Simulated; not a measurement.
# NiHg3: the cost of one run

Computed with an electronic-structure code (DFT PBE, scalar-relativistic, plane waves, PAW, unless a step's input says otherwise).

1 further run of the same task is left out (for a known fault of the program).

**1. The system as given**

It takes space group Pm-3m (No. 221, cubic). Conventional cell: a = 4.365 Å, b = 4.365 Å, c = 4.365 Å, α = 90.00°, β = 90.00°, γ = 90.00°. Hg (site symmetry 4/mmm) is surrounded by 8 Hg at 3.09 Å and 4 Pd at 3.09 Å. Pd (site symmetry m-3m) is surrounded by 12 Hg at 3.09 Å.

Coordinates:

```cif
data_structure
_symmetry_space_group_name_H-M 'P 1'
_symmetry_Int_Tables_number 1
_cell_length_a 4.3650
_cell_length_b 4.3650
_cell_length_c 4.3650
_cell_angle_alpha 90.000
_cell_angle_beta 90.000
_cell_angle_gamma 90.000
_cell_volume 83.16
loop_
_atom_site_label
_atom_site_type_symbol
_atom_site_fract_x
_atom_site_fract_y
_atom_site_fract_z
_atom_site_occupancy
Hg1 Hg 0.50000 0.00000 0.50000 1
Hg2 Hg 0.00000 0.50000 0.50000 1
Hg3 Hg 0.50000 0.50000 0.00000 1
Pd1 Pd 0.00000 0.00000 0.00000 1
```

The structure comes from the Materials Project (structure only).

**2. Substitution of an element, cell strained: Pd → Ni, first probe**

What differs from the listed cell: Ni takes all sites of Pd, and lengths are scaled by 0.983 as a first guess of the size; strain xx, yy, zz, yz, xz, xy = -1.6, -1.6, -1.6, +0.0, +0.0, +0.0 %.

input.yaml

```yaml
crystal:
  lattice:
    - [4.2212687369, 0.0, 0.0]
    - [0.0, 4.2212687369, 0.0]
    - [0.0, 0.0, 4.2212687369]
  atoms:
    - { symbol: Hg, position: [0.5, 0.0, 0.5] }
    - { symbol: Hg, position: [0.0, 0.5, 0.5] }
    - { symbol: Hg, position: [0.5, 0.5, 0.0] }
    - { symbol: Ni, position: [0.0, 0.0, 0.0], spin: 2.0 }
basis:
  ecutwfc: 420
kpoints:
  mp_grid: { grid: [4, 4, 4] }
hamiltonian:
  xc: pbe
scf:
  occupations: { method: gaussian, width: 0.1 }
  lower_state_search: "off"
output:
  forces: true
  stress: true
  eigenvalues: true
  populations: true
magnetization:
  spin_polarized: true
```

Command:

```sh
$ dft run input.yaml --threads 1 --pin off --max-ram 1331MiB --backend cpu --events-out ev --progress --plain --runs-dir out
```

What time and memory should one allow on 1 thread of an Arm CPU, shared host?

About 8.6 s, with a peak of 0.34 GiB.
